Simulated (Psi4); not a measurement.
# F2Li2 ((LiF)2 ring) at revPBE/def2-TZVP

What is the vertical singlet–triplet gap of F2Li2 ((LiF)2 ring) at revPBE/def2-TZVP? 

The results are computed with Psi4 1.11.

**1. Starting point**

F2Li2: 4 atoms, total charge 0, spin state singlet. Geometry: a GFN2-xTB relaxation, a rough one for these elements and not checked as a minimum.

Bond lengths: Li1–F2 1.697 Å, F2–Li3 1.701 Å, Li1–F4 1.699 Å, Li3–F4 1.698 Å. Angles: Li1–F2–Li3 84.9°, F2–Li1–F4 95.2°, F2–Li3–F4 95.1°, Li1–F4–Li3 84.9°.

**2. Energy and forces at revPBE/def2-TZVP**

File job.inp:

```
memory 1600 mb

molecule m {
  0 1
  Li     1.37776152     1.20804522     1.15382898
  F      0.32202823     1.42251024    -1.86697382
  Li    -1.37785601    -1.20993495    -1.15428251
  F     -0.32191485    -1.42062051     1.86742736
  units bohr
  symmetry c1
  no_reorient
  no_com
}

set globals {
  puream true
  e_convergence 1e-09
  d_convergence 1e-08
  scf_type pk
  dft_radial_points 99
  dft_spherical_points 590
}

e_tot, wfn = gradient('revpbe/def2-TZVP', return_wfn=True)
print_variables()
```

On the command line:

```sh
$ psi4 -i job.inp -o job.out -n 1
```

job.out:

```text
Psi4 1.11 release

gradient() will perform analytic gradient computation.

   => Loading Basis Set <=

    Name: DEF2-TZVP
    Role: ORBITAL
    Keyword: BASIS

         ---------------------------------------------------------
                                   SCF
                              RKS Reference
                        1 Threads,   1525 MiB Core
         ---------------------------------------------------------

  ==> Geometry <==

    Molecular point group: c1
    Full point group: C1

    Geometry (in Bohr), charge = 0, multiplicity = 1:

       Center              X                  Y                   Z               Mass
    ------------   -----------------  -----------------  -----------------  -----------------
         LI           1.377761520000     1.208045220000     1.153828980000     7.016003436600
         F            0.322028230000     1.422510240000    -1.866973820000    18.998403162730
         LI          -1.377856010000    -1.209934950000    -1.154282510000     7.016003436600
         F           -0.321914850000    -1.420620510000     1.867427360000    18.998403162730

  Running in c1 symmetry.

[... 126 lines left out ...]
   @RKS iter SAD:  -214.20642774941223   -2.14206e+02   0.00000e+00
[... 2 lines left out ...]
   @RKS iter   3:  -214.93475908226912   -4.85198e+00   2.67496e-03 ADIIS/DIIS
[... 2 lines left out ...]
   @RKS iter   6:  -214.94704621577893   -5.64554e-06   4.56902e-05 DIIS
[... 2 lines left out ...]
   @RKS iter   9:  -214.94705123552438   -9.72761e-10   5.13239e-08 DIIS
[... 26 lines left out ...]
    Final Occupation by Irrep:
[... 10 lines left out ...]
    One-Electron Energy =                -406.9651909676291552
[... 2 lines left out ...]
    Empirical Dispersion Energy =           0.0000000000000000
[... 16 lines left out ...]
 Dipole X            :         -0.0011447            0.0007370           -0.0004077
[... 92 lines left out ...]
    Weights Tolerance      =       1.00E-15
[... 29 lines left out ...]
  "SCF TOTAL ENERGY"            =>    -214.947051235530
[... 5 lines left out ...]
  Array Variable Map:
  ----------------------------------------------------------------------------
  "CURRENT DIPOLE"              =>      -0.000407747042 ... -0.000719860543 1 by 3
  "CURRENT GRADIENT"            =>      -0.003155450137 ... -0.016821757710 4 by 3
  "DFT TOTAL GRADIENT"          =>      -0.003155450137 ... -0.016821757710 4 by 3
  "SCF DIPOLE"                  =>      -0.000407747042 ... -0.000719860543 1 by 3
  "SCF TOTAL ENERGIES"          =>    -214.206427749412 ... -214.947051235530 1 by 11
  "SCF TOTAL GRADIENT"          =>      -0.003155450137 ... -0.016821757710 4 by 3

    Psi4 run time: 0:00:13.76
```

Run time: 16 s. Hardware: 1 thread of Intel Xeon Platinum 8259CL at 2.50GHz (Skylake/Cascade Lake), shared host; peak memory 0.75 GiB.

**3. The triplet, same level**

File f2li2.xyz:

```xyz
4
F2Li2
Li     0.729080     0.639270     0.610580
F      0.170410     0.752760    -0.987960
Li    -0.729130    -0.640270    -0.610820
F     -0.170350    -0.751760     0.988200
```

File run.py:

```python
import psi4

psi4.set_memory('1600 MB')
psi4.set_num_threads(1)
psi4.set_output_file('run.log', False)

with open('f2li2.xyz') as f:
    atoms = ''.join(f.readlines()[2:])
geom = psi4.geometry('0 3\n' + atoms + 'symmetry c1')

psi4.set_options({
    'basis': 'def2-TZVP',
    'reference': 'uks',
    'puream': True,
    'e_convergence': 1e-09,
    'd_convergence': 1e-08,
    'scf_type': 'pk',
    'dft_radial_points': 99,
    'dft_spherical_points': 590,
    'maxiter': 200,
})

result, w = psi4.gradient('revpbe', molecule=geom, return_wfn=True)
psi4.oeprop(w, 'LOWDIN_CHARGES', 'WIBERG_LOWDIN_INDICES', 'MULLIKEN_CHARGES')
print('gradient / Eh bohr^-1')
print(result.np.round(6))
print(f'energy = {w.energy():.10f} Eh')
```

On the command line:

```sh
$ python run.py
```

run.log:

```text
[-0.00388266 -0.01788581  0.02399027]
 [ 0.02570661  0.02235061  0.02183641]
 [ 0.00396856  0.01807552 -0.02397397]]

    h
    h
    h

    -----------------------------------------------------------------------

    Memory:     1.5 GiB
    Threads:    1
                ecpint, einsums, f̶o̶r̶t̶e̶, gauxc, gcp, g̶d̶m̶a̶, geometric, g̶p̶u̶_̶d̶f̶c̶c̶,
                i̶n̶t̶e̶g̶r̶a̶t̶o̶r̶x̶x̶, i̶p̶i̶, libefp, m̶d̶i̶, m̶p̶2̶d̶, m̶r̶c̶c̶, ooo,
                o̶p̶e̶n̶f̶e̶r̶m̶i̶o̶n̶p̶s̶i̶4̶, pcmsolver, p̶s̶i̶4̶f̶o̶c̶k̶c̶i̶, p̶s̶i̶x̶a̶s̶,
                p̶y̶e̶i̶n̶s̶u̶m̶s̶, r̶e̶s̶p̶, s̶i̶m̶i̶n̶t̶, s̶n̶s̶m̶p̶2̶,
                v̶2̶r̶d̶m̶_̶c̶a̶s̶s̶c̶f̶

gradient() will perform analytic gradient computation.

   => Loading Basis Set <=

    Name: DEF2-TZVP
    Role: ORBITAL
    Keyword: BASIS

         ---------------------------------------------------------
                                   SCF
                              UKS Reference
                        1 Threads,   1525 MiB Core
         ---------------------------------------------------------

  ==> Geometry <==

    Molecular point group: c1
    Full point group: C1

    Geometry (in Angstrom), charge = 0, multiplicity = 3:

       Center              X                  Y                   Z               Mass
[... 84 lines left out ...]
    Weights Tolerance      =       1.00E-15
[... 52 lines left out ...]
   @UKS iter   3:  -214.60326914007379   -1.32099e-01   4.66195e-03 ADIIS/DIIS
[... 4 lines left out ...]
   @UKS iter   8:  -214.69160896590171    6.64721e-03   1.47520e-03 ADIIS/DIIS
[... 4 lines left out ...]
   @UKS iter  13:  -214.70052640228019   -1.80876e-03   1.50119e-04 ADIIS/DIIS
[... 4 lines left out ...]
   @UKS iter  18:  -214.70059989395887    1.43059e-07   9.93428e-06 DIIS
[... 4 lines left out ...]
   @UKS iter  23:  -214.70060027701186   -9.26548e-12   4.05947e-08 DIIS
[... 12 lines left out ...]
   @S^2 Observed:                2.002731971E+00
[... 49 lines left out ...]
    Nuclear Repulsion Energy =             52.8221493326210521
[... 4 lines left out ...]
    VV10 Nonlocal Energy =                  0.0000000000000000
[... 117 lines left out ...]
    Weights Tolerance      =       1.00E-15
[... 29 lines left out ...]
  Total alpha = 13.00000, Total beta = 11.00000, Total charge =  0.00000

  Wiberg Bond Indices using Orthogonal Lowdin Orbitals:

  Total Bond Index:
  Irrep: 1 Size: 4 x 4

                 1                   2                   3                   4

    1     0.00000000000000     0.35531473288573     0.52951375983796     0.35405394533225
    2     0.35531473288573     0.00000000000000     0.35296398757061     0.48045863044576
    3     0.52951375983796     0.35296398757061     0.00000000000000     0.35504087282187
    4     0.35405394533225     0.48045863044576     0.35504087282187     0.00000000000000

  Alpha Contribution:
  Irrep: 1 Size: 4 x 4

                 1                   2                   3                   4

    1     0.00000000000000     0.16954762980051     0.50650304519438     0.16885653163805
    2     0.16954762980051     0.00000000000000     0.16832255355698     0.01640725175156
    3     0.50650304519438     0.16832255355698     0.00000000000000     0.16943589731225
    4     0.16885653163805     0.01640725175156     0.16943589731225     0.00000000000000

  Beta Contribution:
  Irrep: 1 Size: 4 x 4

                 1                   2                   3                   4

    1     0.00000000000000     0.18576710308521     0.02301071464358     0.18519741369420
    2     0.18576710308521     0.00000000000000     0.18464143401363     0.46405137869421
    3     0.02301071464358     0.18464143401363     0.00000000000000     0.18560497550962
    4     0.18519741369420     0.46405137869421     0.18560497550962     0.00000000000000

  Atomic Valences:

 #  #
 Irrep: 1
      1:    1.238882438055941
      2:    1.188737350902095
      3:    1.237518620230442
      4:    1.189553448599885
```

Standard output:

```text
gradient / Eh bohr^-1
[[-0.025793 -0.022543 -0.021856]
 [-0.003883 -0.017886  0.02399 ]
 [ 0.025707  0.022351  0.021836]
 [ 0.003969  0.018076 -0.023974]]
energy = -214.7006002770 Eh
```

It took 38 s on 1 thread of Intel Xeon Platinum 8259CL at 2.50GHz (Skylake/Cascade Lake), shared host; peak memory 0.75 GiB.

**4. Outcome**

At revPBE/def2-TZVP:

| quantity | value |
| --- | --- |
| singlet: total energy | -214.94705 Eh |
| singlet: dipole moment | 0.01 D |
| singlet: HOMO energy | -6.41 eV |
| singlet: LUMO energy | -0.95 eV |
| singlet: HOMO–LUMO gap | 5.46 eV |
| singlet: largest force on an atom | 1.093 eV/Å |
| triplet: total energy | -214.70060 Eh |
| triplet: dipole moment | 0.01 D |
| triplet: HOMO energy (highest over α and β) | -2.49 eV |
| triplet: ⟨S²⟩ | 2.003 |
| triplet: largest force on an atom | 2.090 eV/Å |
| vertical energy of the triplet above the singlet | 6.706 eV |

**Reading.** At this shape the triplet lies 6.71 eV (155 kcal/mol) above the singlet. The largest force (singlet) is 1.09 eV/Å: the shape isn't a stationary point for this species at this level. Mulliken charges (triplet) run from -0.34 on F4 to +0.34 on Li1; they depend strongly on the basis.
